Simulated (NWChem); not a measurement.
System meant: C5H8; SMILES CC#CCC

Here is an NWChem input.

```
start job
memory heap 200 mb stack 900 mb global 1100 mb
geometry units angstroms noautoz
  C      0.220314     2.657371    -0.000884
  C     -0.084786     1.228288     0.026737
  C     -0.342407     0.046407     0.050358
  C     -0.628295    -1.390767     0.076055
  C      0.633605    -2.261414    -0.076211
  H      1.295801     2.833879    -0.127346
  H     -0.087322     3.150721     0.929589
  H     -0.295693     3.161315    -0.827678
  H     -1.339293    -1.637552    -0.724932
  H     -1.135566    -1.646877     1.016840
  H      1.137629    -2.053569    -1.025582
  H      1.343636    -2.062522     0.733012
  H      0.370139    -3.324739    -0.050765
end
basis spherical
  C library def2-svp
  H library def2-svp
end
dft
  odft
  mult 2
  xc pbe0
  iterations 150
  mulliken
end
task dft energy
```

End of the output:

```
 ==============================================================================
                                 internuclear angles
 ------------------------------------------------------------------------------
        center 1       |       center 2       |       center 3       |  degrees
 ------------------------------------------------------------------------------
    2 C                |   1 C                |   6 H                |   111.35
    2 C                |   1 C                |   7 H                |   111.42
    2 C                |   1 C                |   8 H                |   111.42
    6 H                |   1 C                |   7 H                |   107.47
    6 H                |   1 C                |   8 H                |   107.47
    7 H                |   1 C                |   8 H                |   107.50
    1 C                |   2 C                |   3 C                |   179.75
    2 C                |   3 C                |   4 C                |   178.95
    3 C                |   4 C                |   5 C                |   113.12
    3 C                |   4 C                |   9 H                |   109.49
    3 C                |   4 C                |  10 H                |   109.49
    5 C                |   4 C                |   9 H                |   109.33
    5 C                |   4 C                |  10 H                |   109.33
    9 H                |   4 C                |  10 H                |   105.84
    4 C                |   5 C                |  11 H                |   110.82
    4 C                |   5 C                |  12 H                |   110.82
    4 C                |   5 C                |  13 H                |   110.44
   11 H                |   5 C                |  12 H                |   107.93
   11 H                |   5 C                |  13 H                |   108.36
   12 H                |   5 C                |  13 H                |   108.36
 ------------------------------------------------------------------------------
                            number of included internuclear angles:         20
 ==============================================================================

 Summary of "ao basis" -> "" (spherical)
 ------------------------------------------------------------------------------
       Tag                 Description            Shells   Functions and Types
 ---------------- ------------------------------  ------  ---------------------
 C                          def2-svp                 6       14   3s2p1d
 H                          def2-svp                 3        5   2s1p

                                 NWChem DFT Module
                                 -----------------

 Summary of "ao basis" -> "ao basis" (spherical)
 ------------------------------------------------------------------------------
       Tag                 Description            Shells   Functions and Types
 ---------------- ------------------------------  ------  ---------------------
 C                          def2-svp                 6       14   3s2p1d
 H                          def2-svp                 3        5   2s1p

      Symmetry analysis of basis
      --------------------------

        a'         73
        a"         37

  number of electrons :                   38
  multiplicity        :                    2
 ------------------------------------------------------------------------
  no. of electrons and multiplicity not compatible                  38
 ------------------------------------------------------------------------
 ------------------------------------------------------------------------
  current input line :
    29: task dft energy
 ------------------------------------------------------------------------
 ------------------------------------------------------------------------
 There is an error in the input file
 ------------------------------------------------------------------------
 For more information see the NWChem manual at https://nwchemgit.github.io

0: no. of electrons and multiplicity not compatible:Received an Error in Communication
```

Task: Find the fault in this run and fix the input.

Result: The program refused the input. Cause: the multiplicity doesn't fit the number of electrons (an even count wants an odd multiplicity, and the reverse). This input runs:
```
start job
memory heap 200 mb stack 900 mb global 1100 mb
geometry units angstroms noautoz
  C      0.220314     2.657371    -0.000884
  C     -0.084786     1.228288     0.026737
  C     -0.342407     0.046407     0.050358
  C     -0.628295    -1.390767     0.076055
  C      0.633605    -2.261414    -0.076211
  H      1.295801     2.833879    -0.127346
  H     -0.087322     3.150721     0.929589
  H     -0.295693     3.161315    -0.827678
  H     -1.339293    -1.637552    -0.724932
  H     -1.135566    -1.646877     1.016840
  H      1.137629    -2.053569    -1.025582
  H      1.343636    -2.062522     0.733012
  H      0.370139    -3.324739    -0.050765
end
basis spherical
  * library def2-svp
end
dft
  xc pbe0
  iterations 150
  mulliken
end
task dft energy
```
It converges to -194.90424 Ha (PBE0/def2-SVP).
